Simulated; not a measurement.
# TeRu: a trial structure relaxed

Where does this trial cell of TeRu go when cell and atoms are let free?

Computed with an electronic-structure code (DFT PBE, scalar-relativistic, plane waves, PAW, unless a step's input says otherwise).

## 1. The structure to begin with

Symmetry: Pm-3m, No. 221, cubic system. The conventional cell has a = 3.741 Å, b = 3.741 Å, c = 3.741 Å, α = 90.00°, β = 90.00°, γ = 90.00°. Around Te (site symmetry m-3m) lie 8 Ru at 3.24 Å. Around Ru (site symmetry m-3m) lie 8 Te at 3.24 Å.

Coordinates:

```cif
data_structure
_symmetry_space_group_name_H-M 'Pm-3m'
_symmetry_Int_Tables_number 221
_cell_length_a 3.7412
_cell_length_b 3.7412
_cell_length_c 3.7412
_cell_angle_alpha 90.000
_cell_angle_beta 90.000
_cell_angle_gamma 90.000
_cell_volume 52.37
loop_
_atom_site_label
_atom_site_type_symbol
_atom_site_symmetry_multiplicity
_atom_site_Wyckoff_symbol
_atom_site_fract_x
_atom_site_fract_y
_atom_site_fract_z
_atom_site_occupancy
Te1 Te 1 b 0.50000 0.50000 0.50000 1
Ru1 Ru 1 a 0.00000 0.00000 0.00000 1
```

A structure generator made this guess: species swapped into a database cell of ZrOs (Pm-3m, No. 221), with Te on the Zr sites and Ru on the Os sites. Lengths come from tabulated atomic sizes and are only a guess.

## 2. Probe: one point on a coarse mesh

The input, input.yaml:

```yaml
crystal:
  lattice:
    - [3.74123529, 0.0, 0.0]
    - [0.0, 3.74123529, 0.0]
    - [0.0, 0.0, 3.74123529]
  atoms:
    - { symbol: Te, position: [0.5, 0.5, 0.5] }
    - { symbol: Ru, position: [0.0, 0.0, 0.0] }
basis:
  ecutwfc: 420
kpoints:
  mp_grid: { grid: [4, 4, 4] }
hamiltonian:
  xc: pbe
scf:
  occupations: { method: gaussian, width: 0.1 }
  lower_state_search: "off"
output:
  forces: true
  stress: true
  eigenvalues: true
```

Launch:

```bash
$ dft run input.yaml --threads 1 --pin off --max-ram 2560MiB --backend cpu --events-out ev --progress --plain --runs-dir out
```

Standard output, shortened:

```text
Warning: RAYON_NUM_THREADS=1 ignored (pool sized by the plan → 1); use --threads N
[...]
Pseudopotentials: kind: paw
Pseudopotential: Te, paw, valence charge 16, recommended cutoff 420 eV (normal), Te.paw
Pseudopotential: Ru, paw, valence charge 16, recommended cutoff 420 eV (normal), Ru.paw
Functional definition: PBE
[...]
Crystal: 2 atoms, lattice volume = 52.365 Å³
Basis set: ecut = 420 eV, 1021 PW (Γ), exchange–correlation on 54×54×54 points (8 copies of the dense FFT grid, shifted against one another)
Bands: 20, of which v1, the nominal top of the filled ones, is band 16 counted from 1 (15 counted from 0)
Symmetry: 48 space group operations
Space group: Pm-3m (ITA 221), of the structure as read, at distance tolerance 3.7e-5 Å
[...]
SCF converged after 6 iterations
Free energy (F): -12856.352750 eV
[...]
E sigma→0 (E₀):  -12856.342733 eV
Entropy (-TS):   -0.020035 eV (-10.017 meV/atom)
Fermi energy:    11.216620 eV
[...]
--- Forces (eV/Å), atoms counted from 1 ---
  atom   1  Te     0.00000000    -0.00000000     0.00000000
  atom   2  Ru     0.00000000     0.00000000    -0.00000000
[...]
--- Stress (GPa, compression-positive) ---
      -21.657081       0.000000       0.000000
        0.000000     -21.657081       0.000000
        0.000000      -0.000000     -21.657081
  P = ⅓ Tr σ = -21.6571 GPa (-216.571 kbar)
--- Band table (eV; the first three rows and the last of 10) ---
  k-point 0: bands = ["-60.6798", "-30.6780", "-30.6780", "-30.6780", "-26.1177", "-26.1177", "-26.1038", "-26.1038", "-26.1038", "-0.9644", "9.4959", "9.4959", "10.5659", "10.5659", "10.5659", "10.7876", "10.7876", "10.7876", "12.5581", "18.0928"]
[...]
```

Run time: 0.94 s. Hardware: 1 thread of Arm Neoverse V1, shared host; peak memory 0.28 GiB.

From the probe: pressure -21.7 GPa, largest force 0.00 eV/Å, gap on this mesh none (metal). A cheap, loose relaxation comes first.

## 3. Coarse relaxation

input.yaml: that of step 2 with these lines changed.

```diff
@@ -21 +21,6 @@
   eigenvalues: true
+relax:
+  adjacent_minimum: "off"
+  f_tol: 0.04
+  max_steps: 70
+  cell: { stress_tol: 0.4 }
```

Launch:

```bash
$ dft run input.yaml --threads 1 --pin off --max-ram 2560MiB --backend cpu --events-out ev --progress --plain --runs-dir out
```

Standard output:

```text
Warning: RAYON_NUM_THREADS=1 ignored (pool sized by the plan → 1); use --threads N
Engine: dft, aarch64-unknown-linux-gnu
Pseudopotentials: kind: paw
Pseudopotential: Te, paw, valence charge 16, recommended cutoff 420 eV (normal), Te.paw
Pseudopotential: Ru, paw, valence charge 16, recommended cutoff 420 eV (normal), Ru.paw
Functional definition: PBE
  parameter kappa = 0.804
  parameter beta = 0.06672455060314922
  exchange = pbe_x(kappa = kappa, mu = beta*pi^2/3)
  correlation = pbe_c(beta = beta)
Crystal: 2 atoms, lattice volume = 52.365 Å³
Basis set: ecut = 420 eV, 1021 PW (Γ), exchange–correlation on 54×54×54 points (8 copies of the dense FFT grid, shifted against one another)
Bands: 20, of which v1, the nominal top of the filled ones, is band 16 counted from 1 (15 counted from 0)
Symmetry: 48 space group operations
Space group: Pm-3m (ITA 221), of the structure as read, at distance tolerance 3.7e-5 Å
k-points: 10 of 64
Non-local potential: Te, projectors of the file, l = 0: 2, l = 1: 2, l = 2: 2, l = 3: 2
Non-local potential: Ru, projectors of the file, l = 0: 3, l = 1: 2, l = 2: 2, l = 3: 1
PAW form: soft (Blöchl's): semilocal exchange-correlation on the pseudo side does not see the compensation charge
PAW one-centre angular grid: Te, 590 points (default); XC on 64 Gauss nodes
PAW one-centre angular grid: Ru, 590 points (default); XC on 64 Gauss nodes
Initial density: superposition of atomic densities (neutral atoms: chi_scale 0, normalization atom), corrected by the library's trained network
Initial wavefunctions: pseudopotential atomic-orbital guess
Functional: x = pbe(κ = 0.804, μ = 0.2195149727645171), c = pbe(β = 0.06672455060314922)
SCF iter   1: F=—  HF=-12856.357205 eV  |F-HF|=—  |Δ(HF+E_count)|=         —  Δρ=1.43e-2  dr2=3.50e-2  ethr=1.77e-3  ⟨swp⟩=5.6  Hψ=921  notcnv=0
preconditioner: auto → Resta (q_TF=auto, 2.513 Å⁻¹)  ε∞=11.6  [insulator: Δε(μ)=0.193 eV  Ē_g=5.905 eV  σ=0.100 eV  W_gap=0.75  n_scr=18 (ndim 8)  ℏωp=19.2 eV  f_vac=0.000  D(μ)=3.46/eV (n_scr^D=32)  ε∞_Penn≈11.6]
SCF iter   2: F=—  HF=-12856.353739 eV  |F-HF|=—  |Δ(HF+E_count)|=   3.47e-3  Δρ=7.25e-3  dr2=9.22e-3  ethr=1.09e-4  ⟨swp⟩=1.3  Hψ=288  notcnv=0
SCF iter   3: F=—  HF=-12856.352703 eV  |F-HF|=—  |Δ(HF+E_count)|=   1.04e-3  Δρ=4.10e-4  dr2=4.95e-5  ethr=2.88e-5  ⟨swp⟩=1.3  Hψ=202  notcnv=0
SCF iter   4: F=—  HF=-12856.352749 eV  |F-HF|=—  |Δ(HF+E_count)|=   4.60e-5  Δρ=9.72e-5  dr2=3.59e-6  ethr=1.55e-7  ⟨swp⟩=2.2  Hψ=359  notcnv=0
SCF iter   5: F=—  HF=-12856.352750 eV  |F-HF|=—  |Δ(HF+E_count)|=   1.14e-6  Δρ=2.33e-5  dr2=2.43e-7  ethr=1.12e-8  ⟨swp⟩=2.0  Hψ=318  notcnv=0
SCF iter   6: F=-12856.352750 eV  HF=-12856.352750 eV  |F-HF|=1.55e-8  |Δ(HF+E_count)|=   3.91e-8  Δρ=6.91e-6  dr2=1.30e-8  ethr=3.13e-10  ⟨swp⟩=6.5  Hψ=935  notcnv=0
SCF 1 converged in 6 iterations: F = -12856.352750 eV  dr2 = 1.30e-8
relax step   1: F+E_penalty+E_count = -12856.35275036 eV  Δ(F+E_penalty+E_count) = +0.000e0 eV  max|allowed force component| = 1.052e-29 eV/Å  Δτ_max = 0.0000 Å  P = -21.657 GPa  Ω = 52.365 Å³  (6 SCF iters, dr2 threshold 1.00e-7 eV, accepted)
Crystal: 2 atoms, lattice volume = 45.074 Å³
Basis set: ecut = 420 eV, 895 PW (Γ), exchange–correlation on 54×54×54 points (8 copies of the dense FFT grid, shifted against one another)
Initial density: handed on by an earlier stage of this run
Initial wavefunctions: those handed on with the density
iter 1 solved again at ethr=1.19e-4 eV; its pass at ethr=3.10e-3 eV (dr2=3.81e-2 eV) is discarded
SCF iter   1: F=—  HF=-12857.302019 eV  |F-HF|=—  |Δ(HF+E_count)|=         —  Δρ=9.03e-3  dr2=3.82e-2  ethr=1.19e-4  ⟨swp⟩=1.2  Hψ=1274  notcnv=0
preconditioner: auto → Resta (q_TF=auto, 2.577 Å⁻¹)  ε∞=10.7  [insulator: Δε(μ)=0.158 eV  Ē_g=6.658 eV  σ=0.100 eV  W_gap=0.68  n_scr=18 (ndim 8)  ℏωp=20.7 eV  f_vac=0.000  D(μ)=3.44/eV (n_scr^D=32)  ε∞_Penn≈10.7]
SCF iter   2: F=—  HF=-12857.296308 eV  |F-HF|=—  |Δ(HF+E_count)|=   5.71e-3  Δρ=4.09e-3  dr2=7.07e-3  ethr=1.19e-4  ⟨swp⟩=1.5  Hψ=205  notcnv=0
SCF iter   3: F=—  HF=-12857.295453 eV  |F-HF|=—  |Δ(HF+E_count)|=   8.55e-4  Δρ=8.62e-4  dr2=2.98e-4  ethr=2.21e-5  ⟨swp⟩=1.9  Hψ=238  notcnv=0
SCF iter   4: F=—  HF=-12857.295487 eV  |F-HF|=—  |Δ(HF+E_count)|=   3.48e-5  Δρ=1.24e-4  dr2=6.33e-6  ethr=9.33e-7  ⟨swp⟩=2.1  Hψ=239  notcnv=0
SCF iter   5: F=—  HF=-12857.295492 eV  |F-HF|=—  |Δ(HF+E_count)|=   4.69e-6  Δρ=2.71e-5  dr2=4.13e-7  ethr=1.98e-8  ⟨swp⟩=2.0  Hψ=361  notcnv=0
SCF iter   6: F=-12857.295492 eV  HF=-12857.295492 eV  |F-HF|=6.27e-9  |Δ(HF+E_count)|=   2.59e-8  Δρ=4.84e-6  dr2=9.65e-9  ethr=6.25e-10  ⟨swp⟩=6.1  Hψ=872  notcnv=0
SCF 2 converged in 6 iterations: F = -12857.295492 eV  dr2 = 9.65e-9
relax step   2: F+E_penalty+E_count = -12857.29549199 eV  Δ(F+E_penalty+E_count) = -9.427e-1 eV  max|allowed force component| = 2.630e-30 eV/Å  Δτ_max = 0.0000 Å  P = -18.643 GPa  Ω = 45.074 Å³  energy of the carried Pulay correction = +1.443e-3 eV  (6 SCF iters, dr2 threshold 2.00e-7 eV, accepted)
Crystal: 2 atoms, lattice volume = 38.493 Å³
Basis set: ecut = 420 eV, 739 PW (Γ), exchange–correlation on 54×54×54 points (8 copies of the dense FFT grid, shifted against one another)
iter 1 solved again at ethr=4.89e-5 eV; its pass at ethr=3.10e-3 eV (dr2=1.57e-2 eV) is discarded
SCF iter   1: F=—  HF=-12857.873442 eV  |F-HF|=—  |Δ(HF+E_count)|=         —  Δρ=8.06e-3  dr2=1.55e-2  ethr=4.89e-5  ⟨swp⟩=1.3  Hψ=1284  notcnv=0
preconditioner: auto → Kerker (q_TF=auto, 2.646 Å⁻¹)  [metal: Δε(μ)=0.021 eV  Ē_g=7.598 eV  σ=0.100 eV  W_gap=0.12  n_scr=18 (ndim 8)  ℏωp=22.4 eV  f_vac=0.000  D(μ)=6.17/eV (n_scr^D=92)]
SCF iter   2: F=—  HF=-12857.871212 eV  |F-HF|=—  |Δ(HF+E_count)|=   2.23e-3  Δρ=4.55e-3  dr2=4.38e-3  ethr=4.85e-5  ⟨swp⟩=1.1  Hψ=201  notcnv=0
SCF iter   3: F=—  HF=-12857.870531 eV  |F-HF|=—  |Δ(HF+E_count)|=   6.80e-4  Δρ=6.76e-4  dr2=1.82e-4  ethr=1.37e-5  ⟨swp⟩=2.0  Hψ=237  notcnv=0
SCF iter   4: F=—  HF=-12857.870520 eV  |F-HF|=—  |Δ(HF+E_count)|=   1.15e-5  Δρ=1.77e-4  dr2=1.03e-5  ethr=5.68e-7  ⟨swp⟩=1.6  Hψ=209  notcnv=0
iter 5 did not close the SCF: its close was put off for the readings that it lacked (scf_convergence_deferred on its scf_iter line)
SCF iter   5: F=-12857.870519 eV  HF=-12857.870519 eV  |F-HF|=1.54e-7  |Δ(HF+E_count)|=   6.44e-7  Δρ=2.37e-5  dr2=1.95e-7  ethr=3.21e-8  ⟨swp⟩=2.1  Hψ=292  notcnv=0
SCF iter   6: F=-12857.870519 eV  HF=-12857.870519 eV  |F-HF|=1.04e-8  |Δ(HF+E_count)|=   5.15e-8  Δρ=7.58e-6  dr2=2.18e-8  ethr=6.08e-10  ⟨swp⟩=3.4  Hψ=872  notcnv=0
SCF 3 converged in 6 iterations: F = -12857.870519 eV  dr2 = 2.18e-8
relax step   3: F+E_penalty+E_count = -12857.87051914 eV  Δ(F+E_penalty+E_count) = -5.750e-1 eV  max|allowed force component| = 2.367e-30 eV/Å  Δτ_max = 0.0000 Å  P = -7.251 GPa  Ω = 38.493 Å³  energy of the carried Pulay correction = +2.946e-3 eV  (6 SCF iters, dr2 threshold 2.00e-7 eV, accepted)
Crystal: 2 atoms, lattice volume = 35.230 Å³
iter 1 solved again at ethr=1.16e-5 eV; its pass at ethr=3.10e-3 eV (dr2=3.72e-3 eV) is discarded
SCF iter   1: F=—  HF=-12857.906777 eV  |F-HF|=—  |Δ(HF+E_count)|=         —  Δρ=6.60e-3  dr2=3.84e-3  ethr=1.16e-5  ⟨swp⟩=2.2  Hψ=1267  notcnv=0
preconditioner: auto → none  [metal: Δε(μ)=0.035 eV  Ē_g=8.217 eV  σ=0.100 eV  W_gap=0.19  n_scr=6 (ndim 8)  ℏωp=23.4 eV  f_vac=0.000  D(μ)=4.59/eV (n_scr^D=80)]
SCF iter   2: F=—  HF=-12857.906204 eV  |F-HF|=—  |Δ(HF+E_count)|=   5.72e-4  Δρ=3.05e-3  dr2=7.18e-4  ethr=1.16e-5  ⟨swp⟩=1.0  Hψ=200  notcnv=0
SCF iter   3: F=—  HF=-12857.906153 eV  |F-HF|=—  |Δ(HF+E_count)|=   5.06e-5  Δρ=2.22e-4  dr2=1.43e-5  ethr=2.24e-6  ⟨swp⟩=1.0  Hψ=200  notcnv=0
SCF iter   4: F=—  HF=-12857.906150 eV  |F-HF|=—  |Δ(HF+E_count)|=   3.76e-6  Δρ=4.47e-5  dr2=5.80e-7  ethr=4.48e-8  ⟨swp⟩=2.0  Hψ=363  notcnv=0
iter 5 did not close the SCF: its close was put off for the readings that it lacked (scf_convergence_deferred on its scf_iter line)
SCF iter   5: F=-12857.906150 eV  HF=-12857.906150 eV  |F-HF|=1.55e-8  |Δ(HF+E_count)|=   1.17e-7  Δρ=8.08e-6  dr2=1.38e-8  ethr=1.81e-9  ⟨swp⟩=2.0  Hψ=245  notcnv=0
SCF iter   6: F=-12857.906150 eV  HF=-12857.906150 eV  |F-HF|=1.53e-10  |Δ(HF+E_count)|=   4.93e-9  Δρ=1.69e-6  dr2=3.14e-10  ethr=4.31e-11  ⟨swp⟩=2.5  Hψ=698  notcnv=0
SCF 4 converged in 6 iterations: F = -12857.906150 eV  dr2 = 3.14e-10
relax step   4: F+E_penalty+E_count = -12857.90614981 eV  Δ(F+E_penalty+E_count) = -3.563e-2 eV  max|allowed force component| = 9.729e-30 eV/Å  Δτ_max = 0.0000 Å  P = +4.979 GPa  Ω = 35.230 Å³  energy of the carried Pulay correction = +3.775e-3 eV  (6 SCF iters, dr2 threshold 2.00e-7 eV, accepted)
Crystal: 2 atoms, lattice volume = 36.347 Å³
iter 1 solved again at ethr=1.29e-6 eV; its pass at ethr=3.10e-3 eV (dr2=4.13e-4 eV) is discarded
SCF iter   1: F=—  HF=-12857.922636 eV  |F-HF|=—  |Δ(HF+E_count)|=         —  Δρ=2.07e-3  dr2=4.25e-4  ethr=1.29e-6  ⟨swp⟩=2.0  Hψ=1260  notcnv=0
preconditioner: auto → none  [metal: Δε(μ)=0.032 eV  Ē_g=7.995 eV  σ=0.100 eV  W_gap=0.18  n_scr=6 (ndim 8)  ℏωp=23.0 eV  f_vac=0.000  D(μ)=5.55/eV (n_scr^D=80)]
SCF iter   2: F=—  HF=-12857.922587 eV  |F-HF|=—  |Δ(HF+E_count)|=   4.89e-5  Δρ=9.18e-4  dr2=7.52e-5  ethr=1.29e-6  ⟨swp⟩=1.1  Hψ=202  notcnv=0
SCF iter   3: F=—  HF=-12857.922583 eV  |F-HF|=—  |Δ(HF+E_count)|=   3.73e-6  Δρ=5.69e-5  dr2=9.54e-7  ethr=2.35e-7  ⟨swp⟩=1.5  Hψ=226  notcnv=0
iter 4 did not close the SCF: its close was put off for the readings that it lacked (scf_convergence_deferred on its scf_iter line)
SCF iter   4: F=-12857.922583 eV  HF=-12857.922583 eV  |F-HF|=1.19e-8  |Δ(HF+E_count)|=   1.60e-7  Δρ=1.48e-5  dr2=6.42e-8  ethr=2.98e-9  ⟨swp⟩=2.0  Hψ=343  notcnv=0
iter 5 did not close the SCF: its close was put off for the readings that it lacked (scf_convergence_deferred on its scf_iter line)
SCF iter   5: F=-12857.922583 eV  HF=-12857.922583 eV  |F-HF|=1.34e-9  |Δ(HF+E_count)|=   1.30e-8  Δρ=2.65e-6  dr2=1.23e-9  ethr=2.01e-10  ⟨swp⟩=2.5  Hψ=322  notcnv=0
SCF iter   6: F=-12857.922583 eV  HF=-12857.922583 eV  |F-HF|=4.00e-11  |Δ(HF+E_count)|=  2.29e-10  Δρ=6.74e-7  dr2=5.96e-11  ethr=3.84e-12  ⟨swp⟩=1.8  Hψ=600  notcnv=0
SCF 5 converged in 6 iterations: F = -12857.922583 eV  dr2 = 5.96e-11
relax step   5: F+E_penalty+E_count = -12857.92258304 eV  Δ(F+E_penalty+E_count) = -1.643e-2 eV  max|allowed force component| = 1.210e-29 eV/Å  Δτ_max = 0.0000 Å  P = -0.011 GPa  Ω = 36.347 Å³  energy of the carried Pulay correction = +3.484e-3 eV  (6 SCF iters, dr2 threshold 2.00e-7 eV, accepted)
Basis set: ecut = 420 eV, 739 PW (Γ), exchange–correlation on 48×48×48 points (8 copies of the dense FFT grid, shifted against one another)
Initial wavefunctions: pseudopotential atomic-orbital guess (no wavefunctions were taken with the density)
iter 1 solved again at ethr=1.52e-7 eV; its pass at ethr=3.10e-3 eV (dr2=4.86e-5 eV) is discarded
SCF iter   1: F=—  HF=-12857.919142 eV  |F-HF|=—  |Δ(HF+E_count)|=         —  Δρ=6.37e-4  dr2=1.99e-5  ethr=1.52e-7  ⟨swp⟩=2.9  Hψ=1411  notcnv=0
preconditioner: auto → none  [metal: Δε(μ)=0.032 eV  Ē_g=7.996 eV  σ=0.100 eV  W_gap=0.18  n_scr=6 (ndim 8)  ℏωp=23.0 eV  f_vac=0.000  D(μ)=5.52/eV (n_scr^D=80)]
SCF iter   2: F=—  HF=-12857.919159 eV  |F-HF|=—  |Δ(HF+E_count)|=   1.79e-5  Δρ=3.01e-4  dr2=3.72e-6  ethr=6.21e-8  ⟨swp⟩=2.9  Hψ=363  notcnv=0
SCF iter   3: F=—  HF=-12857.919167 eV  |F-HF|=—  |Δ(HF+E_count)|=   7.86e-6  Δρ=4.55e-5  dr2=9.65e-8  ethr=1.16e-8  ⟨swp⟩=2.8  Hψ=362  notcnv=0
SCF iter   4: F=—  HF=-12857.919170 eV  |F-HF|=—  |Δ(HF+E_count)|=   2.25e-6  Δρ=6.46e-6  dr2=3.42e-9  ethr=3.02e-10  ⟨swp⟩=2.1  Hψ=360  notcnv=0
iter 5 did not close the SCF: its close was put off for the readings that it lacked (scf_convergence_deferred on its scf_iter line)
SCF iter   5: F=-12857.919170 eV  HF=-12857.919170 eV  |F-HF|=0.00e0  |Δ(HF+E_count)|=   4.39e-9  Δρ=1.97e-7  dr2=7.01e-12  ethr=1.07e-11  ⟨swp⟩=2.5  Hψ=337  notcnv=0
SCF iter   6: F=-12857.919170 eV  HF=-12857.919170 eV  |F-HF|=1.82e-12  |Δ(HF+E_count)|=  2.18e-11  Δρ=2.17e-8  dr2=1.34e-13  ethr=1.00e-12  ⟨swp⟩=2.1  Hψ=587  notcnv=0
SCF 6 converged in 6 iterations: F = -12857.919170 eV  dr2 = 1.34e-13
relax step   6: F+E_penalty+E_count = -12857.91916951 eV  Δ(F+E_penalty+E_count) = +3.414e-3 eV  max|allowed force component| = 4.996e-30 eV/Å  Δτ_max = 0.0000 Å  P = -0.023 GPa  Ω = 36.347 Å³  stress off target by 2.33e-2 GPa  SCF on the basis re-selected at this cell (its energy is not comparable with the rows above)  (6 SCF iters)
basis re-selected at this cell: Δ(F+E_penalty+E_count) = +3.414e-3 eV, ΔP = -0.013 GPa vs the last step (what re-selecting the basis moved, of the pressure what is left beyond the Pulay correction that the steps carried, after the strain that the cell walked since its last selection, with what the two solves' SCF thresholds leave and, on support functions, any second-order correction that the steps lacked; it is no measure of the basis error at this ecutwfc). The dense FFT grid was sized anew with the basis: this SCF ran on 24×24×24 points, the steps before it on 27×27×27, so part of this shift can come from that change (see relax.cell in the input reference). This SCF's stress stands 2.33e-2 GPa from its target on what of the cell is left free (relax.cell.stress_tol is 4.00e-1 GPa) and its largest allowed force component is 5.00e-30 eV/Å (relax.f_tol is 4.00e-2 eV/Å): within both
SCF converged after 6 iterations
Free energy (F): -12857.919170 eV
Harris-Foulkes:  -12857.919170 eV  (|F-HF|=1.82e-12)
Internal energy: -12857.891582 eV  (E = F + TS)
E sigma→0 (E₀):  -12857.905376 eV
Entropy (-TS):   -0.027588 eV (-13.794 meV/atom)
Fermi energy:    18.630562 eV
--- Per-component energies (eV) ---
  E_band       = -245.058408
  E_kinetic    = 699.496768
  E_local      = -2174.507762  (includes V_loc(G=0)·N_el)
  E_nonlocal   = 36.663917
  E_hartree    = 1071.022163
  E_xc         = -315.471661
  E_vxc        = -344.280763  (∫ρ·V_xc dr)
  E_paw        = -8125.189000  (= ΣΔE_a)
  E_vpaw       = -604.474460  (= ΣTr[D̂ρ^β])
  E_aug_tail   = -0.000425  (compensation charges beyond the density's cutoff)
  E_ewald      = -4049.905582
  E_smearing   = -0.027588  (= −TS)
  E_closure    = -0.000000  (closes the sum)
  Σ components = -12857.919170   (vs F -12857.919170, Δ=0.00e0)
--- Forces (eV/Å), atoms counted from 1 ---
  atom   1  Te    -0.00000000    -0.00000000    -0.00000000
  atom   2  Ru    -0.00000000    -0.00000000    -0.00000000
  max |Σ_I F_I| component: 1.53e-29 eV/Å
--- Stress (GPa, compression-positive) ---
       -0.023290      -0.000000       0.000000
       -0.000000      -0.023290       0.000000
        0.000000       0.000000      -0.023290
  P = ⅓ Tr σ = -0.0233 GPa (-0.233 kbar)
--- Band table (eV; the first three rows and the last of 10) ---
  k-point 0: bands = ["-53.7604", "-23.7822", "-23.7822", "-23.7822", "-19.3253", "-19.3253", "-19.2770", "-19.2770", "-19.2770", "3.8218", "15.1264", "15.1264", "17.6377", "17.6377", "17.6377", "17.7445", "17.7445", "17.7445", "22.4966", "26.3015"]
  k-point 1: bands = ["-53.7586", "-23.8173", "-23.7807", "-23.7807", "-19.3246", "-19.3041", "-19.2797", "-19.2797", "-19.2764", "4.5628", "12.9070", "15.3633", "15.9033", "15.9033", "17.5256", "17.6719", "20.2772", "20.2772", "24.1173", "25.0684"]
  k-point 2: bands = ["-53.7567", "-23.8523", "-23.7793", "-23.7793", "-19.3238", "-19.2829", "-19.2823", "-19.2823", "-19.2758", "5.7172", "10.3907", "15.2503", "15.2503", "15.6316", "17.7067", "18.6675", "22.4920", "22.4920", "24.0173", "24.6826"]
  k-point 9: bands = ["-53.7495", "-23.8406", "-23.8406", "-23.8406", "-19.2894", "-19.2894", "-19.2894", "-19.2611", "-19.2611", "8.7669", "11.9653", "11.9653", "11.9653", "18.6872", "18.6872", "20.3872", "20.3872", "20.3872", "21.3579", "21.3579"]
--- Relaxed structure (5 steps of the walk, 5 accepted, 1 SCFs on fresh bases) ---
  F+E_penalty+E_count = -12857.91916951 eV   max|allowed force component| = 4.996e-30 eV/Å   (the final SCF, on the basis selected at the relaxed cell)
  cell:  # Å, volume = 36.3471 Å³
    - [3.312506829522563, 2.246918268451775e-33, 3.59506922952284e-33]
    - [-3.2098832406453945e-34, 3.312506829522563, 2.5679065925163143e-34]
    - [3.0814879110195774e-33, 2.5679065925163143e-34, 3.312506829522563]
  atoms:
    - { symbol: Te, position: [0.49999999999999994, 0.49999999999999994, 0.49999999999999994] }
    - { symbol: Ru, position: [1.0526412160457083e-37, 1.206526175784071e-36, 2.9262111051394556e-48] }
```

Run time: 5.5 s. Hardware: 1 thread of Arm Neoverse V1, shared host; peak memory 0.3 GiB.

Step by step:

```
step  E - E(step 1) (eV/cell)  largest force component (eV/Å)  pressure (GPa)  volume (Å³)
   1                   0.0000                          0.0000          -21.66        52.37
   2                  -0.9427                          0.0000          -18.64        45.07
   3                  -1.5178                          0.0000           -7.25        38.49
   4                  -1.5534                          0.0000            4.98        35.23
   5                  -1.5698                          0.0000           -0.01        36.35
   6                  -1.5664                          0.0000           -0.02        36.35
```

Step 1 is the start. Step 6 repeats the geometry before it on a plane-wave basis chosen anew for that cell, so its energy need not be comparable with the rows above.

|  | before | after | change |
| --- | --- | --- | --- |
| a (Å) | 3.741 | 3.313 | -11.5 % |
| b (Å) | 3.741 | 3.313 | -11.5 % |
| c (Å) | 3.741 | 3.313 | -11.5 % |
| volume (Å³/atom) | 26.18 | 18.17 | -30.6 % |
| shortest distance (Å) | 3.240 | 2.869 | -11.5 % |
| space group (0.01 Å) | Pm-3m | Pm-3m | same |

Forces and stress were held to the start's 48 operations: a distortion of lower symmetry was not tested.

(Part 1 of 2 ends here.)
